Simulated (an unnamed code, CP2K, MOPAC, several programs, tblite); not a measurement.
Energy against volume for Al2GaP3, ordered on the zincblende lattice (P3m1) with 6 atoms a cell, at fixed shape and fractional coordinates, computed by several methods (PBE and r2SCAN, where shown, with plane waves in the unnamed code); the cell shown is that of r2SCAN. With free coordinates or axes held, a curve is too stiff, and on another method's shape its minimum isn't the method's own volume. It is trigonal, P3m1 (No. 156); a = 3.868 Å, c = 9.474 Å in the conventional setting, 20.46 Å³ an atom. Al is surrounded by 4 P at 2.37 Å; Ga is surrounded by 4 P at 2.37 Å; P is surrounded by 4 Al at 2.37 Å; P is surrounded by 1 Ga at 2.37 Å and 3 Al at 2.37 Å; P is surrounded by 1 Al at 2.37 Å and 3 Ga at 2.37 Å. The cell comes from a prototype generator: it can be a known phase or a hypothetical one. Spin polarisation is off. Energies count from each curve's lowest point; fits are third-order Birch-Murnaghan.

```cif
data_structure
_symmetry_space_group_name_H-M 'P 1'
_symmetry_Int_Tables_number 1
_cell_length_a 3.8683
_cell_length_b 3.8683
_cell_length_c 9.4738
_cell_angle_alpha 90.000
_cell_angle_beta 90.000
_cell_angle_gamma 120.000
_cell_volume 122.77
loop_
_atom_site_label
_atom_site_type_symbol
_atom_site_fract_x
_atom_site_fract_y
_atom_site_fract_z
_atom_site_occupancy
Al1 Al 0.00000 0.00000 0.00019 1
Al2 Al 0.66667 0.33333 0.66612 1
Ga1 Ga 0.33333 0.66667 0.33351 1
P1 P 0.66667 0.33333 0.91675 1
P2 P 0.33333 0.66667 0.58324 1
P3 P 0.00000 0.00000 0.25018 1
```

PM7 (MOPAC), on the shape of the cell shown, as a cluster of 54 atoms at the zone centre:
```csv
V (Å³/atom),E (meV/atom)
18.007,845.99
19.234,451.71
20.462,207.03
21.690,65.96
22.917,0.00
```
The lowest point is an end point, so the minimum isn't bracketed.

GFN1-xTB (tblite), on the shape of the cell shown, as a cluster of 54 atoms at the zone centre:
```tsv
V (Å³/atom)	E (meV/atom)
18.007	220.08
19.234	94.15
20.462	31.05
21.690	6.40
22.917	0.00
```
This method gives a far smaller gap than DFT in a full basis, or none.
The lowest point is an end point, so the minimum isn't bracketed.

PBE/SZV (CP2K), on the shape of the cell shown:
```csv
V (Å³/atom),E (meV/atom)
18.007,232.41
19.234,95.90
20.462,24.46
21.690,0.00
22.917,10.56
```
V₀ = 21.88 Å³ an atom and B₀ = 76 GPa.

GFN2-xTB (tblite), on the shape of the cell shown, as a cluster of 54 atoms at the zone centre:
```
V (Å³/atom)  E (meV/atom)
     18.007        162.31
     19.234         58.93
     20.462         10.93
     21.690          0.00
     22.917         16.04
```
V₀ = 21.49 Å³ an atom and B₀ = 63 GPa.

Problem. r2SCAN, on the shape of its own relaxed cell, gives
```tsv
V (Å³/atom)	E (meV/atom)
19.234	23.03
19.848	5.48
20.462	0.00
21.076	4.86
21.690	18.55
```
What equilibrium volume and bulk modulus follow?

Solution. V₀ = 20.46 Å³ an atom and B₀ = 90 GPa.

Spin-orbit coupling is left out.

Wall-clock times: r2SCAN single point in the unnamed code (5 runs, 6 atoms), 5.7 to 6.3 s each on 2 threads. They ran on Arm Neoverse V1. The hosts were shared with other jobs. The unnamed code was a development build.
